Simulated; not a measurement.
# As (puckered monolayer type, one sheet): Wannier functions and tight-binding models, part 3 of 4

Where do the localised orbitals of As (puckered monolayer type, one sheet) sit, how far are they spread, and how do the settings change that? The runs, in order: PBE, valence s p on half of the atoms, 4×4×1; PBE, valence s p on half of the atoms, 2×4×1; PBE, valence s p on half of the atoms, 6×6×1; PBE, all s p, disentangled, 4×4×1; r2SCAN, valence s p on half of the atoms, 4×4×1; r2SCAN, all s p, disentangled, 4×4×1; PBE with spin-orbit coupling, valence s p on half of the atoms, 4×4×1; PBE with spin-orbit coupling, all s p, disentangled, 4×4×1 (level, trial orbitals, Wannier mesh).

Plane waves, PAW; one sheet in a cell with vacuum, so ε is a mean over the cell's height. Earlier steps stand in the parts before.

### 6 r2SCAN, valence s p on half of the atoms, 4×4×1

File input.yaml:

```yaml
crystal:
  lattice:
    - [4.8073445447, 0.0, 0.0]
    - [0.0, 3.6338992125, 0.0]
    - [0.0, 0.0, 28.2703730404]
  atoms:
    - { symbol: As, position: [0.0760356201, 0.0, 0.3777315117] }
    - { symbol: As, position: [0.4239643799, 0.5, 0.3777315117] }
    - { symbol: As, position: [0.5760356201, 0.5, 0.2943501751] }
    - { symbol: As, position: [0.9239643799, 0.0, 0.2943501751] }
  periodic: [true, true, false]
kpoints:
  mp_grid: { grid: [4, 6, 1] }
  band_path:
    path: [[0, 0, 0], [0.5, 0, 0], [0.5, 0.5, 0], [0, 0.5, 0], [0, 0, 0]]
    npoints: 10
hamiltonian:
  xc: r2scan
scf:
  occupations: { method: fixed }
  n_extra_bands: 6
output:
  forces: false
  stress: false
  eigenvalues: true
  wannier:
    kmesh: [4, 4, 1]
    projections:
      - { site: 0, l: s, shell: 4 }
      - { site: 0, l: p, shell: 4 }
      - { site: 2, l: s, shell: 4 }
      - { site: 2, l: p, shell: 4 }
    minimise: true
    write_hr: true
    conv_tol: 1.0e-08
    max_iter: 3000
```

Log:

```text
scf.n_extra_bands = 6 over 30 filled bands (N_el = 60.0): the run solves 36 bands
Engine: dft, x86_64-unknown-linux-gnu
Pseudopotentials: kind: paw
Pseudopotential: As, paw, valence charge 15, recommended cutoff 500 eV (meta_gga), As.paw
Functional definition: r2SCAN
  parameter k0 = 0.174
  parameter k1 = 0.065
  parameter a1 = 4.9479
  exchange = r2scan_x(k0 = k0, k1 = k1, a1 = a1)
  correlation = r2scan_c
Crystal: 4 atoms, lattice volume = 493.867 Å³
Basis set: ecut = 500 eV, 12519 PW (Γ), exchange–correlation on 144×108×864 points (64 copies of the dense FFT grid, shifted against one another)
Bands: 36, of which v1, the nominal top of the filled ones, is band 30 counted from 1 (29 counted from 0)
Symmetry: 8 space group operations
Space group: Pmna (ITA 53), of the structure as read, at distance tolerance 7.9e-5 Å
k-points: 12 of 24
Non-local potential: As, projectors of the file, l = 0: 2, l = 1: 2, l = 2: 3, l = 3: 1
PAW form: soft (Blöchl's): semilocal exchange-correlation on the pseudo side does not see the compensation charge
PAW frozen core: As, regenerated for the run's functional (the file was generated under x = pbe(κ = 0.804, μ = 0.2195149727645171), c = pbe(β = 0.06672455060314922))
PAW one-centre angular grid: As, 590 points (default); XC on 160 Gauss nodes
Initial density: superposition of atomic densities (neutral atoms: chi_scale 0, normalization atom), corrected by the library's trained network
Initial wavefunctions: pseudopotential atomic-orbital guess
Functional: x = r2scan, c = r2scan; τ floored in thin density (d = 2e-4 eV/Å³)
SCF iter   1: F=—  HF=-19458.117127 eV  |F-HF|=—  |Δ(HF+E_count)|=         —  Δρ=1.77e-3  dr2=2.28e-2  dr2_τ=7.55e-3  ethr=1.77e-3  ⟨swp⟩=6.9  Hψ=1621  notcnv=0  defer=47
preconditioner: auto → Resta (q_TF=auto, 1.920 Å⁻¹)  ε∞=1.6  [insulator: Δε(μ)=1.141 eV  Ē_g=9.501 eV  n_scr=56 (ndim 8)  ℏωp=7.5 eV  f_vac=0.774  ε∞_Penn≈1.6  vacuum switching on, ρ_ref=6.5e-3 e/Å³]
SCF iter   2: F=—  HF=-19458.123770 eV  |F-HF|=—  |Δ(HF+E_count)|=   6.64e-3  Δρ=7.83e-4  dr2=2.00e-3  dr2_τ=5.07e-5  ethr=3.81e-5  ⟨swp⟩=3.9  Hψ=1071  notcnv=0  defer=48
SCF iter   3: F=—  HF=-19458.124941 eV  |F-HF|=—  |Δ(HF+E_count)|=   1.17e-3  Δρ=3.60e-4  dr2=4.32e-4  dr2_τ=6.69e-6  ethr=3.34e-6  ⟨swp⟩=2.8  Hψ=593  notcnv=0  defer=48
SCF iter   4: F=—  HF=-19458.125303 eV  |F-HF|=—  |Δ(HF+E_count)|=   3.62e-4  Δρ=5.01e-5  dr2=2.57e-5  dr2_τ=4.46e-7  ethr=7.19e-7  ⟨swp⟩=3.0  Hψ=645  notcnv=0  defer=48
SCF iter   5: F=—  HF=-19458.125470 eV  |F-HF|=—  |Δ(HF+E_count)|=   1.67e-4  Δρ=1.14e-5  dr2=4.78e-7  dr2_τ=1.99e-8  ethr=4.28e-8  ⟨swp⟩=3.0  Hψ=859  notcnv=0  defer=48
SCF iter   6: F=-19458.125471 eV  HF=-19458.125470 eV  |F-HF|=2.66e-7  |Δ(HF+E_count)|=   5.68e-7  Δρ=4.49e-6  dr2=6.56e-8  dr2_τ=2.20e-9  ethr=1.67e-10  ⟨swp⟩=16.7  Hψ=2202  notcnv=0
SCF 1 converged in 6 iterations: F = -19458.125471 eV  dr2 = 6.56e-8
NSCF: frozen V_eff on 41 k-points
NSCF: frozen V_eff on 11 k-points
the Wannier pass solved 11 of the 16 points of its mesh, and has the states at the others by symmetry: states obtained by the crystal's operations at points that were solved too leave a residual of 5.05e-13 eV (read by the count's bands and the next), within 1.67e-5 eV
SCF converged after 6 iterations
Free energy (F): -19458.125471 eV
Harris-Foulkes:  -19458.125470 eV  (|F-HF|=2.66e-7)
Internal energy: -19458.125471 eV  (E = F + TS)
E sigma→0 (E₀):  -19458.125471 eV
Fermi energy:    -4.950175 eV
--- Per-component energies (eV) ---
  E_band       = -1866.525435
  E_kinetic    = 408.819825
  E_local      = -111967.993537  (includes V_loc(G=0)·N_el)
  E_nonlocal   = -2680.544564
  E_hartree    = 55903.871980
  E_xc         = -295.378337
  E_vxc        = -336.303181  (∫ρ·V_xc dr)
  E_paw        = -7388.878006  (= ΣΔE_a)
  E_vpaw       = 883.451623  (= ΣTr[D̂ρ^β])
  E_aug_tail   = -0.000025  (compensation charges beyond the density's cutoff)
  E_vtau       = 18.300789  (kinetic-family band-sum trace: ∫τ·v_τ [+ j·A + Jᵃ·Aᵃ] dr)
  E_ewald      = 46567.806825
  E_core_change = -5.829631  (= ΣΔE_core)
  E_smearing   = -0.000000  (= −TS)
  E_closure    = -0.000000  (closes the sum)
  Σ components = -19458.125471   (vs F -19458.125471, Δ=0.00e0)
--- Band table (eV; the first three rows and the last of 12) ---
  k-point 0: bands = ["-41.3423", "-41.3348", "-41.3113", "-41.2914", "-41.2792", "-41.2344", "-41.2282", "-41.2280", "-41.2224", "-41.1999", "-41.1977", "-41.1905", "-41.1849", "-41.1635", "-41.1626", "-41.1557", "-41.1299", "-41.1299", "-41.1286", "-41.1194", "-19.6105", "-17.3815", "-14.5174", "-11.0764", "-9.7745", "-8.7440", "-7.7180", "-6.4056", "-6.0900", "-4.9502", "-3.8118", "-2.5079", "-2.1017", "-1.4707 (-1.4707°)", "-0.0691", "0.0150"]
  k-point 1: bands = ["-41.3374", "-41.3269", "-41.3105", "-41.2869", "-41.2739", "-41.2357", "-41.2345", "-41.2310", "-41.2159", "-41.2124", "-41.1994", "-41.1919", "-41.1774", "-41.1619", "-41.1612", "-41.1592", "-41.1349", "-41.1311", "-41.1300", "-41.1203", "-19.3251", "-17.0754", "-14.7983", "-11.5178", "-9.5401", "-8.6286", "-8.4985", "-7.0381", "-6.3078", "-5.1523", "-3.5462", "-2.6868", "-1.1729 (-1.1729°)", "-0.7243 (-0.7243°)", "-0.4690", "0.2412"]
  k-point 2: bands = ["-41.3251", "-41.3097", "-41.3048", "-41.2780", "-41.2613", "-41.2491", "-41.2404", "-41.2398", "-41.2305", "-41.2010", "-41.1997", "-41.1962", "-41.1766", "-41.1633", "-41.1615", "-41.1608", "-41.1446", "-41.1345", "-41.1291", "-41.1228", "-18.4935", "-16.1716", "-15.7910", "-12.9661", "-9.2160", "-8.9669", "-7.8709", "-7.4660", "-6.5400", "-5.8532", "-3.5609", "-3.0118", "-2.3913", "-2.0779", "-0.8997", "0.1060"]
  k-point 11: bands = ["-41.3123", "-41.3123", "-41.2877", "-41.2877", "-41.2506", "-41.2506", "-41.2472", "-41.2472", "-41.2125", "-41.2125", "-41.2054", "-41.2054", "-41.1691", "-41.1691", "-41.1652", "-41.1652", "-41.1388", "-41.1388", "-41.1246", "-41.1246", "-16.9726", "-16.9726", "-14.8074", "-14.8074", "-9.5333", "-9.5333", "-9.0222", "-9.0222", "-6.2074", "-6.2074", "-2.0479", "-2.0479", "-0.4588", "-0.4588", "1.3321", "1.3321"]
  ° read free of the cell's end (the report's vacuum.weakly_bound_levels)
Wannier search: line search 1 of at most 3000: gauge-dependent spread (as the search counts it) 4.3950740 Å², largest recent change 2.8e0 Å² and fall left 9.8e-2 Å² against conv_tol 1.0e-8 Å², 0 stops escaped
```

Run time: 24 s. Hardware: 1 × NVIDIA H100 80GB HBM3 with 2 threads of AMD EPYC 7R13 (Zen 3), shared host; peak host memory 1.7 GiB.

wannier.win names the bands that the functions span: combinations of 21-30 (counted from 1; 30 are filled). Combinations are drawn from entangled bands, so such a model needn't follow any one band.

The head of wannier.spreads.toml:

```toml
omega_i_ang2 = 15.131667854419902
omega_d_ang2 = 0.04554254072549234
omega_od_ang2 = 1.2293006420147536
omega_total_ang2 = 16.406511037160147
least_projectability = 0.5292133375612258
b_vectors_match_mmn = true
n_iter = 22
converged = true
rejected_fitted_steps = 0
```

The functions (centres in Å, on-site energies from the top of the filled bands):

```csv
n,x,y,z,spread (Å²),on-site (eV),nearest atoms,distance (Å)
1,0.006,0.000,10.931,2.129,-5.818,As1,0.44
2,0.143,0.000,9.561,2.012,-6.836,As1,1.14
3,1.169,0.850,10.629,2.031,-6.665,As1,1.17
4,1.169,-0.850,10.629,2.031,-6.665,As1,1.17
5,2.409,1.817,8.069,2.129,-5.818,As3,0.44
6,2.547,1.817,9.439,2.012,-6.836,As3,1.14
7,3.573,2.667,8.371,2.031,-6.665,As3,1.17
8,3.573,0.967,8.371,2.031,-6.665,As3,1.17
```

Along the path each interpolated band stays within 0.75, 0.75, 2.34, 2.34, 0.49, 0.40, 0.67, 0.67 eV of the nearest computed level, from the lowest band up.

Misses of an eV or more mean that the model does not follow those bands.

### 7 r2SCAN, all s p, disentangled, 4×4×1

input.yaml, as its differences from that of step 6:

```diff
@@ -20,3 +20,3 @@
   occupations: { method: fixed }
-  n_extra_bands: 6
+  n_extra_bands: 16
 output:
@@ -27,7 +27,3 @@
     kmesh: [4, 4, 1]
-    projections:
-      - { site: 0, l: s, shell: 4 }
-      - { site: 0, l: p, shell: 4 }
-      - { site: 2, l: s, shell: 4 }
-      - { site: 2, l: p, shell: 4 }
+    projections: [{ species: As, l: s, shell: 4 }, { species: As, l: p, shell: 4 }]
     minimise: true
@@ -36 +32,2 @@
     max_iter: 3000
+    disentanglement: { window: [-30.95, 12.19], frozen_window: [-12.95, -2.31] }
```

Log (excerpt; [...] marks lines left out):

```text
scf.n_extra_bands = 16 over 30 filled bands (N_el = 60.0): the run solves 46 bands
[...]
Pseudopotentials: kind: paw
Pseudopotential: As, paw, valence charge 15, recommended cutoff 500 eV (meta_gga), As.paw
Functional definition: r2SCAN
[...]
Crystal: 4 atoms, lattice volume = 493.867 Å³
Basis set: ecut = 500 eV, 12519 PW (Γ), exchange–correlation on 144×108×864 points (64 copies of the dense FFT grid, shifted against one another)
Bands: 46, of which v1, the nominal top of the filled ones, is band 30 counted from 1 (29 counted from 0)
Symmetry: 8 space group operations
[...]
Fermi energy:    -4.950208 eV
[...]
--- Band table (eV; the first three rows and the last of 12) ---
[...]
  ° read free of the cell's end (the report's vacuum.weakly_bound_levels)
Wannier search: line search 1 of at most 3000: gauge-dependent spread (as the search counts it) 9.2539382 Å², largest recent change 2.1e0 Å² and fall left 1.1e-2 Å² against conv_tol 1.0e-8 Å², 0 stops escaped
WARN: <dir> by an estimate from the overlaps, the levels of the selected subspace lie 0.029 eV from the frozen bands on average, midway between mesh points. Up to 0.02 eV counts as a good interpolation. More projections, another frozen window or a finer output.wannier.kmesh can bring them closer
```

Run time: 30 s. Hardware: 1 × NVIDIA H100 80GB HBM3 with 2 threads of AMD EPYC 7R13 (Zen 3), shared host; peak host memory 1.8 GiB.

The windows are typed on the program's own energy scale, on which the last band filled by count tops at -4.95 eV.

The head of wannier.spreads.toml:

```toml
omega_i_ang2 = 20.900827794016777
omega_d_ang2 = 0.04453729232232557
omega_od_ang2 = 3.9038640582255475
omega_total_ang2 = 24.84922914456465
least_projectability = 0.7181347743395986
b_vectors_match_mmn = true
n_iter = 31
converged = true
rejected_fitted_steps = 0
dis_converged = true
dis_n_iter = 191
dis_n_moved = 0
dis_level_miss = 0.028503131296772732
```

The functions (centres in Å, on-site energies from the top of the filled bands):

```csv
n,x,y,z,spread (Å²),on-site (eV),nearest atoms,distance (Å)
1,0.812,0.000,10.315,1.589,-3.108,As1,0.58
2,1.592,1.817,10.315,1.589,-3.108,As2,0.58
3,3.215,1.817,8.685,1.589,-3.108,As3,0.58
4,3.996,0.000,8.685,1.589,-3.108,As4,0.58
5,0.545,0.000,11.301,1.574,-2.113,As1,0.65
6,0.002,0.526,10.583,1.525,-2.026,As1,0.65
7,0.002,-0.526,10.583,1.525,-2.026,As1,0.65
8,1.859,1.817,11.301,1.574,-2.113,As2,0.65
9,2.402,1.291,10.583,1.525,-2.026,As2,0.65
10,2.402,2.343,10.583,1.525,-2.026,As2,0.65
11,2.949,1.817,7.699,1.574,-2.113,As3,0.65
12,2.406,1.291,8.417,1.525,-2.026,As3,0.65
13,2.406,2.343,8.417,1.525,-2.026,As3,0.65
14,4.263,0.000,7.699,1.574,-2.113,As4,0.65
15,4.805,-0.526,8.417,1.525,-2.026,As4,0.65
16,4.805,0.526,8.417,1.525,-2.026,As4,0.65
```

Along the path each interpolated band stays within 0.21, 0.10, 0.04, 0.03, 0.15, 0.19, 0.20, 0.06, 0.12, 0.05, 0.15, 0.13 and so on, 0.55 at most for the rest, eV of the nearest computed level, from the lowest band up; bands outside the frozen window needn't match, and between the mesh's points a coarse mesh lets the others stray too.

(Part 3 of 4 ends here.)
